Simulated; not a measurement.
# BiB2Sb (ordered alloy on zincblende lattice): from bands to localised orbitals, part 3 of 3

Aim: build maximally localised Wannier functions for BiB2Sb (ordered alloy on zincblende lattice) from several sets of trial orbitals, and check spreads and centres, and how well the models interpolate the bands. Plan: PBE, anion s p, 4×4×4; PBE, anion s p, 4×4×2; PBE, anion s p, 6×6×4; PBE, anion p, 4×4×4; PBE, all s p, disentangled, 4×4×4; r2SCAN, anion s p, 4×4×4; r2SCAN, all s p, disentangled, 4×4×4; HSE06, anion s p, 4×4×4; HSE06, all s p, disentangled, 4×4×4 (level, trial orbitals, Wannier mesh).

unnamed code; plane waves, PAW; no spin-orbit coupling unless a run is so named. The steps go on from the part before.

## 9. HSE06, anion s p, 4×4×4

input.yaml reads:

```yaml
crystal:
  lattice:
    - [3.7932038829, 0.0, 0.0]
    - [0.0, 3.7932038829, 0.0]
    - [0.0, 0.0, 5.3645596203]
  atoms:
    - { symbol: Sb, position: [0.0, 0.0, 0.0] }
    - { symbol: B, position: [0.0, 0.5, 0.7618180387] }
    - { symbol: Bi, position: [0.5, 0.5, 0.5] }
    - { symbol: B, position: [0.5, 0.0, 0.2381819613] }
kpoints:
  mp_grid: { grid: [4, 4, 4] }
  band_path:
    path:
      - [0.0, 0.0, 0.0]
      - [0.0, 0.5, 0.0]
      - [0.5, 0.5, 0.0]
      - [0.0, 0.0, 0.5]
      - [0.0, 0.5, 0.5]
      - [0.5, 0.5, 0.5]
      - [0.0, 0.0, 0.205729]
      - [0.0, 0.0, 0.05]
    npoints: 1
hamiltonian:
  xc: hse06
scf:
  occupations: { method: fixed }
  n_extra_bands: 6
output:
  forces: false
  stress: false
  eigenvalues: true
  wannier:
    kmesh: [4, 4, 4]
    projections: [{ species: Sb, l: s, shell: 5 }, { species: Sb, l: p, shell: 5 }]
    minimise: true
    write_hr: true
    conv_tol: 1.0e-08
    max_iter: 3000
```

Launch:

```console
dft run input.yaml --threads 4 --pin off --max-ram 3686MiB --backend cpu --events-out ev --progress --plain --runs-dir out
```

Output:

```text
Warning: RAYON_NUM_THREADS=4 ignored (pool sized by the plan → 4); use --threads N
scf.n_extra_bands = 6 over 18 filled bands (N_el = 36.0): the run solves 24 bands
Engine: dft, aarch64-unknown-linux-gnu
Pseudopotentials: kind: paw
Pseudopotential: Sb, paw, valence charge 15, recommended cutoff 420 eV (normal), Sb.paw
Pseudopotential: B, paw, valence charge 3, recommended cutoff 420 eV (normal), B.paw
Pseudopotential: Bi, paw, valence charge 15, recommended cutoff 420 eV (normal), Bi.paw
Functional definition: HSE06
  parameter a = 0.25
  parameter omega = 0.11/bohr
  exchange = pbe_x - a*pbe_x_sr(omega) + a*exact_x_sr(omega)
  correlation = pbe_c
davidson cushion auto → on  (no smearing: the cushion is to keep the highest requested band from converging to the state above it; pin scf.eigensolver.cushion to override)
Crystal: 4 atoms, lattice volume = 77.187 Å³
Basis set: ecut = 420 eV, 1489 PW (Γ)
Bands: 24, of which v1, the nominal top of the filled ones, is band 18 counted from 1 (17 counted from 0)
Symmetry: 8 space group operations
Space group: P-4m2 (ITA 115), of the structure as read, at distance tolerance 4.3e-5 Å
k-points: 18 of 64 (time reversal used)
Non-local potential: Sb, projectors of the file, l = 0: 2, l = 1: 2, l = 2: 2, l = 3: 2
Non-local potential: B, projectors of the file, l = 0: 2, l = 1: 2, l = 2: 1
Non-local potential: Bi, projectors of the file, l = 0: 2, l = 1: 2, l = 2: 2, l = 3: 2
PAW form: soft (Blöchl's): semilocal exchange-correlation on the pseudo side does not see the compensation charge
PAW frozen core: Sb, regenerated for the run's functional, and the local potential with it (the file was generated under x = pbe(κ = 0.804, μ = 0.2195149727645171), c = pbe(β = 0.06672455060314922))
PAW frozen core: B, regenerated for the run's functional, and the local potential with it (the file was generated under x = pbe(κ = 0.804, μ = 0.2195149727645171), c = pbe(β = 0.06672455060314922))
PAW frozen core: Bi, regenerated for the run's functional, and the local potential with it (the file was generated under x = pbe(κ = 0.804, μ = 0.2195149727645171), c = pbe(β = 0.06672455060314922))
PAW one-centre angular grid: Sb, 590 points (default); XC on 64 Gauss nodes
PAW one-centre angular grid: B, 110 points (default); XC on 64 Gauss nodes
PAW one-centre angular grid: Bi, 590 points (default); XC on 64 Gauss nodes
Initial density: superposition of atomic densities (neutral atoms: chi_scale 0, normalization atom), corrected by the library's trained network
Initial wavefunctions: pseudopotential atomic-orbital guess
Functional: x = pbe(κ = 0.804, μ = 0.2195149727645171), c = pbe(β = 0.06672455060314922), warm-up for x = pbe(κ = 0.804, μ = 0.2195149727645171) + 0.25 (exact − pbe) at short range (hse, ω = 0.20786987370883472 Å⁻¹), c = pbe(β = 0.06672455060314922); HSE06 as pw.x's `hse` composes it (authors' and Libxc's form: `xc: wpbeh`)
SCF iter   1: F=—  HF=-19190.380046 eV  |F-HF|=—  |Δ(HF+E_count)|=         —  Δρ=2.19e-3  dr2=3.83e-3  ethr=1.77e-3  ⟨swp⟩=7.4  Hψ=1925  notcnv=0
preconditioner: auto → none  [insulator: Δε(μ)=0.631 eV  Ē_g=9.626 eV  n_scr=20 (ndim 8)  ℏωp=16.9 eV  f_vac=0.006]
SCF iter   2: F=—  HF=-19190.381444 eV  |F-HF|=—  |Δ(HF+E_count)|=   1.40e-3  Δρ=8.96e-4  dr2=5.66e-4  ethr=1.06e-5  ⟨swp⟩=5.1  Hψ=1514  notcnv=0
SCF iter   3: F=—  HF=-19190.381580 eV  |F-HF|=—  |Δ(HF+E_count)|=   1.37e-4  Δρ=4.30e-4  dr2=1.17e-4  ethr=1.57e-6  ⟨swp⟩=3.2  Hψ=1111  notcnv=0
iter 4 solved again at ethr=7.98e-9 eV; its pass at ethr=3.24e-7 eV (dr2=2.87e-6 eV) is discarded
SCF iter   4: F=-19190.381646 eV  HF=-19190.381647 eV  |F-HF|=7.25e-7  |Δ(HF+E_count)|=   6.65e-5  Δρ=5.01e-5  dr2=2.80e-6  ethr=7.98e-9  ⟨swp⟩=3.8  Hψ=2421  notcnv=0
SCF 1 stopped early in 4 iterations: F = -19190.381646 eV  dr2 = 2.80e-6
Initial density: handed on by an earlier stage of this run
Initial wavefunctions: those handed on with the density
Functional: x = pbe(κ = 0.804, μ = 0.2195149727645171) + 0.25 (exact − pbe) at short range (hse, ω = 0.20786987370883472 Å⁻¹), c = pbe(β = 0.06672455060314922); HSE06 as pw.x's `hse` composes it (authors' and Libxc's form: `xc: wpbeh`)
Exchange kernel: α = 0.2500, screened, ω = 0.2079 Å⁻¹, Wigner–Seitz truncation, v(0) = 1034.7817 eV·Å³, q-mesh 4×4×4, nearest image of the exchange supercell L = 15.17 Å, pair-density grid 18×18×24, without the augmentation charges, whose exchange is taken in its separable form by FFT convolution over the k-point mesh (sized by the pseudopotential files, 25×25×40 at the most), smooth part of the exact exchange by density-matrix convolution
Frozen-core exchange: fock
SCF iter   1: F=—  HF=-19198.773769 eV  |F-HF|=—  |Δ(HF+E_count)|=         —  Δρ=5.53e-3  dr2=2.11e-2  ethr=7.78e-8  ⟨swp⟩=9.8  Hψ=2858  notcnv=0
preconditioner: auto → none  [insulator: Δε(μ)=1.095 eV  Ē_g=10.978 eV  n_scr=20 (ndim 8)  ℏωp=16.9 eV  f_vac=0.004]
SCF iter   2: F=—  HF=-19198.767600 eV  |F-HF|=—  |Δ(HF+E_count)|=   6.17e-3  Δρ=2.00e-3  dr2=2.89e-3  ethr=7.78e-8  ⟨swp⟩=6.9  Hψ=2180  notcnv=0
SCF iter   3: F=—  HF=-19198.774944 eV  |F-HF|=—  |Δ(HF+E_count)|=   7.34e-3  Δρ=1.45e-3  dr2=7.90e-4  ethr=7.78e-8  ⟨swp⟩=6.1  Hψ=2021  notcnv=0  defer=2
SCF iter   4: F=—  HF=-19198.774780 eV  |F-HF|=—  |Δ(HF+E_count)|=   1.64e-4  Δρ=5.04e-4  dr2=1.19e-4  ethr=7.78e-8  ⟨swp⟩=4.0  Hψ=1508  notcnv=0
SCF iter   5: F=—  HF=-19198.774767 eV  |F-HF|=—  |Δ(HF+E_count)|=   1.28e-5  Δρ=3.56e-5  dr2=1.73e-5  ethr=7.78e-8  ⟨swp⟩=3.2  Hψ=1210  notcnv=0
SCF iter   6: F=—  HF=-19198.774908 eV  |F-HF|=—  |Δ(HF+E_count)|=   1.41e-4  Δρ=1.13e-4  dr2=1.56e-5  ethr=3.85e-9  ⟨swp⟩=5.8  Hψ=1849  notcnv=0  defer=2
SCF iter   7: F=-19198.774903 eV  HF=-19198.774903 eV  |F-HF|=9.32e-8  |Δ(HF+E_count)|=   4.91e-6  Δρ=1.85e-5  dr2=5.29e-7  ethr=3.85e-9  ⟨swp⟩=4.1  Hψ=1484  notcnv=0
SCF 2 stopped early in 7 iterations: F = -19198.774903 eV  dr2 = 5.29e-7
hybrid outer 1: dexx = +8.831e-3 eV, tail = 3.20e-5 eV
Exchange kernel: α = 0.2500, screened, ω = 0.2079 Å⁻¹, Wigner–Seitz truncation, v(0) = 1034.7817 eV·Å³, q-mesh 4×4×4, nearest image of the exchange supercell L = 15.17 Å, pair-density grid 18×18×24, without the augmentation charges, whose exchange is taken in its separable form by FFT convolution over the k-point mesh (sized by the pseudopotential files, 25×25×40 at the most), smooth part of the exact exchange by density-matrix convolution
Frozen-core exchange: fock
SCF iter   1: F=—  HF=-19198.774902 eV  |F-HF|=—  |Δ(HF+E_count)|=         —  Δρ=3.55e-5  dr2=1.60e-6  ethr=4.44e-7  ⟨swp⟩=3.2  Hψ=1029  notcnv=0
preconditioner: auto → none  [insulator: Δε(μ)=1.149 eV  Ē_g=10.984 eV  n_scr=20 (ndim 8)  ℏωp=16.9 eV  f_vac=0.004]
iter 2 solved again at ethr=2.27e-10 eV; its pass at ethr=3.50e-9 eV (dr2=8.18e-8 eV) is discarded
SCF iter   2: F=—  HF=-19198.774903 eV  |F-HF|=—  |Δ(HF+E_count)|=   1.67e-7  Δρ=1.50e-5  dr2=1.31e-7  ethr=2.27e-10  ⟨swp⟩=2.3  Hψ=2442  notcnv=0
SCF iter   3: F=-19198.774903 eV  HF=-19198.774903 eV  |F-HF|=1.57e-9  |Δ(HF+E_count)|=   4.46e-9  Δρ=2.52e-6  dr2=4.98e-8  ethr=2.27e-10  ⟨swp⟩=3.0  Hψ=1012  notcnv=0
SCF 3 converged in 3 iterations: F = -19198.774903 eV  dr2 = 4.98e-8
hybrid outer 2: dexx = +3.240e-7 eV, tail = 1.09e-7 eV, Δε = 1.08e-3 eV (about 1.01e-4 eV left of the loop's levels)
the search or the solves at the SCF's close seem to have found levels that the self-consistency loop had missed (the run counts 1). By its estimate they hold under 1e-12 electrons; where the run keeps them, the occupations were computed again with them
NSCF: frozen V_eff on 8 k-points
NSCF: frozen V_eff on 21 k-points
the Wannier pass solved 21 of the 64 points of its mesh, and has the states at the others by symmetry: states obtained by the crystal's operations at points that were solved too leave a residual of 1.29e-13 eV (read by the count's bands and the next), within 8.33e-6 eV
hybrid SCF converged: 2 outer / 10 inner (+4 warm-up), last move |dexx| = 3.24e-7 eV, tail = 1.09e-7 eV
Stability not checked: this state was not tested for a lower state beside it, because the functional holds exact exchange (a hybrid, or Hartree-Fock), whose exchange loop this test does not read (fock_operator; see scf.lower_state_search)
Free energy (F): -19198.774903 eV
Frozen-core exchange: fock
Harris-Foulkes:  -19198.774903 eV  (|F-HF|=1.57e-9)
Internal energy: -19198.774903 eV  (E = F + TS)
E sigma→0 (E₀):  -19198.774903 eV
Fermi energy:    10.313110 eV
--- Per-component energies (eV) ---
  E_band       = -299.609746
  E_kinetic    = 601.022712
  E_local      = -3151.186421  (includes V_loc(G=0)·N_el)
  E_nonlocal   = 948.570268
  E_hartree    = 1237.224824
  E_xc         = -282.266548
  E_vxc        = -251.156517  (∫ρ·V_xc dr)
  E_exx        = -86.028472  (= α·E_x^exact, valence–valence)
  E_paw        = -15393.083809  (= ΣΔE_a)
  E_vpaw       = -749.251132  (= ΣTr[D̂ρ^β])
  E_aug_tail   = -0.000434  (compensation charges beyond the density's cutoff)
  E_ewald      = -3073.178671
  E_core_change = 0.151649  (= ΣΔE_core)
  E_smearing   = -0.000000  (= −TS)
  E_closure    = 0.000000  (closes the sum)
  Σ components = -19198.774903   (vs F -19198.774903, Δ=0.00e0)
--- Band table (eV; the first three rows and the last of 18) ---
  k-point 0: bands = ["-21.4298", "-21.4174", "-21.4174", "-21.3980", "-21.3632", "-14.6501", "-14.5663", "-14.5663", "-14.5304", "-14.4903", "-5.0342", "-0.9420", "1.3985", "6.3269", "6.3269", "10.2297", "10.3131", "10.3131", "11.6366", "11.9373", "12.6344", "13.8412", "13.8412", "13.9283"]
  k-point 1: bands = ["-21.4298", "-21.4175", "-21.4175", "-21.3978", "-21.3632", "-14.6502", "-14.5667", "-14.5667", "-14.5295", "-14.4904", "-4.7317", "-2.1841", "3.0781", "6.6688", "6.6688", "8.5276", "9.2733", "9.2733", "11.4622", "12.7010", "13.1784", "13.8416", "15.1442", "15.1442"]
  k-point 2: bands = ["-21.4299", "-21.4175", "-21.4175", "-21.3977", "-21.3633", "-14.6502", "-14.5671", "-14.5671", "-14.5287", "-14.4904", "-4.1018", "-3.3499", "5.4075", "6.1830", "7.4047", "7.4047", "8.0642", "8.0642", "11.6543", "12.3576", "14.0175", "14.0344", "17.2239", "17.2239"]
  k-point 17: bands = ["-21.4237", "-21.4237", "-21.3873", "-21.3846", "-21.3762", "-14.5966", "-14.5966", "-14.5379", "-14.5100", "-14.4877", "-1.4687", "-0.2963", "1.7353", "1.7353", "5.1679", "5.1679", "5.4881", "5.6121", "14.8877", "15.0444", "15.0444", "15.7124", "16.4907", "16.4907"]
Wannier search: line search 1 of at most 3000: gauge-dependent spread (as the search counts it) 4.1434098 Å², largest recent change 1.9e-1 Å² and fall left 3.5e-3 Å² against conv_tol 1.0e-8 Å², 0 stops escaped
```

Wall time 1.7 min (4 threads of Arm Neoverse V1, shared host); peak memory 1.7 GiB.

wannier.win names the bands that the functions span: combinations of 11-17 (counted from 1; 18 are filled). Combinations are drawn from entangled bands, so such a model needn't follow any one band.

The head of wannier.spreads.toml:

```toml
omega_i_ang2 = 12.650743561595988
omega_d_ang2 = 0.05674577229831634
omega_od_ang2 = 0.8657771256093456
omega_total_ang2 = 13.57326645950365
least_projectability = 0.5716820336205218
b_vectors_match_mmn = true
n_iter = 23
converged = true
rejected_fitted_steps = 1
```

The functions (centres in Å, on-site energies from the top of the filled bands):

```csv
n,x,y,z,spread (Å²),on-site (eV),nearest atoms,distance (Å)
1,0.000,-0.878,-0.653,3.393,-7.823,Sb1,1.09
2,-0.878,0.000,0.653,3.393,-7.823,Sb1,1.09
3,0.878,0.000,0.653,3.393,-7.823,Sb1,1.09
4,0.000,0.878,-0.653,3.393,-7.823,Sb1,1.09
```

## 10. HSE06, all s p, disentangled, 4×4×4

input.yaml: that of step 9 with these lines changed.

```diff
@@ -27,3 +27,3 @@
   occupations: { method: fixed }
-  n_extra_bands: 6
+  n_extra_bands: 16
 output:
@@ -34,3 +34,9 @@
     kmesh: [4, 4, 4]
-    projections: [{ species: Sb, l: s, shell: 5 }, { species: Sb, l: p, shell: 5 }]
+    projections:
+      - { species: Sb, l: s, shell: 5 }
+      - { species: Sb, l: p, shell: 5 }
+      - { species: B, l: s, shell: 2 }
+      - { species: B, l: p, shell: 2 }
+      - { species: Bi, l: s, shell: 6 }
+      - { species: Bi, l: p, shell: 6 }
     minimise: true
@@ -39 +45,2 @@
     max_iter: 3000
+    disentanglement: { window: [-15.69, 27.46], frozen_window: [2.31, 12.96] }
```

Launch:

```console
dft run input.yaml --threads 4 --pin off --max-ram 3686MiB --backend cpu --events-out ev --progress --plain --runs-dir out
```

Output, shortened:

```text
Warning: RAYON_NUM_THREADS=4 ignored (pool sized by the plan → 4); use --threads N
scf.n_extra_bands = 16 over 18 filled bands (N_el = 36.0): the run solves 34 bands
[...]
[... 5 set-up lines as earlier in the session ...]
[...]
Free energy (F): -19198.774903 eV
Frozen-core exchange: fock
[...]
E sigma→0 (E₀):  -19198.774903 eV
Fermi energy:    10.313089 eV
[...]
--- Band table (eV; the first three rows and the last of 18) ---
[...]
Wannier search: line search 1 of at most 3000: gauge-dependent spread (as the search counts it) 10.2432850 Å², largest recent change 2.8e0 Å² and fall left 8.3e-3 Å² against conv_tol 1.0e-8 Å², 0 stops escaped
WARN: <dir> by an estimate from the overlaps, the levels of the selected subspace lie 0.028 eV from the frozen bands on average, midway between mesh points. Up to 0.02 eV counts as a good interpolation. More projections, another frozen window or a finer output.wannier.kmesh can bring them closer
```

Wall time 3.2 min (4 threads of Arm Neoverse V1, shared host); peak memory 1.7 GiB.

The windows are typed on the program's own energy scale, on which the last band filled by count tops at 10.31 eV.

The head of wannier.spreads.toml:

```toml
omega_i_ang2 = 20.504005220247393
omega_d_ang2 = 0.038550493095997576
omega_od_ang2 = 3.1157200454471368
omega_total_ang2 = 23.658275758790527
least_projectability = 0.7526888910080757
b_vectors_match_mmn = true
n_iter = 33
converged = true
rejected_fitted_steps = 1
dis_converged = true
dis_n_iter = 154
dis_n_moved = 0
dis_level_miss = 0.027907664761379236
```

The functions (centres in Å, on-site energies from the top of the filled bands):

| n | x | y | z | spread (Å²) | on-site (eV) | nearest atoms | distance (Å) |
| --- | --- | --- | --- | --- | --- | --- | --- |
| 1 | 0.000 | 0.697 | 0.498 | 1.622 | -0.194 | Sb1 | 0.86 |
| 2 | -0.697 | 0.000 | -0.498 | 1.622 | -0.194 | Sb1 | 0.86 |
| 3 | 0.697 | 0.000 | -0.498 | 1.622 | -0.194 | Sb1 | 0.86 |
| 4 | 0.000 | -0.697 | 0.498 | 1.622 | -0.194 | Sb1 | 0.86 |
| 5 | 0.478 | 1.897 | 4.433 | 1.309 | -0.451 | B2 | 0.59 |
| 6 | 1.897 | -0.478 | 0.932 | 1.309 | -0.451 | B4 | 0.59 |
| 7 | 0.000 | 1.417 | 3.753 | 1.289 | -0.422 | B2 | 0.58 |
| 8 | -0.478 | 1.897 | 4.433 | 1.309 | -0.451 | B2 | 0.59 |
| 9 | 0.000 | 2.376 | 3.753 | 1.289 | -0.422 | B2 | 0.58 |
| 10 | 1.417 | 0.000 | 1.611 | 1.289 | -0.422 | B4 | 0.58 |
| 11 | 2.376 | 0.000 | 1.611 | 1.289 | -0.422 | B4 | 0.58 |
| 12 | 1.897 | 0.478 | 0.932 | 1.309 | -0.451 | B4 | 0.59 |
| 13 | 1.236 | 1.897 | 2.226 | 1.694 | -0.738 | Bi3 | 0.80 |
| 14 | 1.897 | 1.236 | 3.138 | 1.694 | -0.738 | Bi3 | 0.80 |
| 15 | 2.557 | 1.897 | 2.226 | 1.694 | -0.738 | Bi3 | 0.80 |
| 16 | 1.897 | 2.557 | 3.138 | 1.694 | -0.738 | Bi3 | 0.80 |

## 11. All runs side by side

```csv
run,functions,total spread (Å²),invariant part (Å²),mean spread (Å²),largest miss of a band (eV),time
"PBE, anion s p, 4×4×4",4,13.695,12.771,3.424,3.43,4.2 s
"PBE, anion s p, 4×4×2",4,10.836,10.086,2.709,3.43,3.9 s
"PBE, anion s p, 6×6×4",4,15.173,14.296,3.793,3.58,4.6 s
"PBE, anion p, 4×4×4",3,17.118,16.179,5.706,1.39,4.2 s
"PBE, all s p, disentangled, 4×4×4",16,26.642,23.138,1.665,1.24,9.9 s
"r2SCAN, anion s p, 4×4×4",4,13.545,12.635,3.386,3.33,8.2 s
"r2SCAN, all s p, disentangled, 4×4×4",16,23.195,20.138,1.450,1.48,17 s
"HSE06, anion s p, 4×4×4",4,13.573,12.651,3.393,not checked,1.7 min
"HSE06, all s p, disentangled, 4×4×4",16,23.658,20.504,1.479,not checked,3.2 min
```

## 12. What came out

The summary covers parts 1 to 3.

| quantity | value |
| --- | --- |
| total spread, PBE, anion s p, 4×4×4 | 13.69 Å² over 4 functions |
| total spread, PBE, anion s p, 4×4×2 | 10.84 Å² over 4 functions |
| total spread, PBE, anion s p, 6×6×4 | 15.17 Å² over 4 functions |
| total spread, PBE, anion p, 4×4×4 | 17.12 Å² over 3 functions |
| total spread, PBE, all s p, disentangled, 4×4×4 | 26.64 Å² over 16 functions |
| total spread, r2SCAN, anion s p, 4×4×4 | 13.54 Å² over 4 functions |
| total spread, r2SCAN, all s p, disentangled, 4×4×4 | 23.20 Å² over 16 functions |
| total spread, HSE06, anion s p, 4×4×4 | 13.57 Å² over 4 functions |
| total spread, HSE06, all s p, disentangled, 4×4×4 | 23.66 Å² over 16 functions |
| centres of the first set | 1.09 Å from the nearest atom |

In words: With PBE, anion s p, 4×4×4 the 4 functions move off the atoms, with a mean spread of 3.42 Å²; 93 % of the total is gauge invariant. The total spread goes from 10.84 Å² on 4×4×2 to 15.17 Å² on 6×6×4: finite differences in k understate it on coarse meshes, while the largest miss of a band goes from 3.43 to 3.58 eV. On one set and mesh the functional gives 13.69 (PBE), 13.54 (r2SCAN), 13.57 (HSE06) Å². The disentangled models miss some band by up to 1.5 eV, which may lie outside their frozen windows.
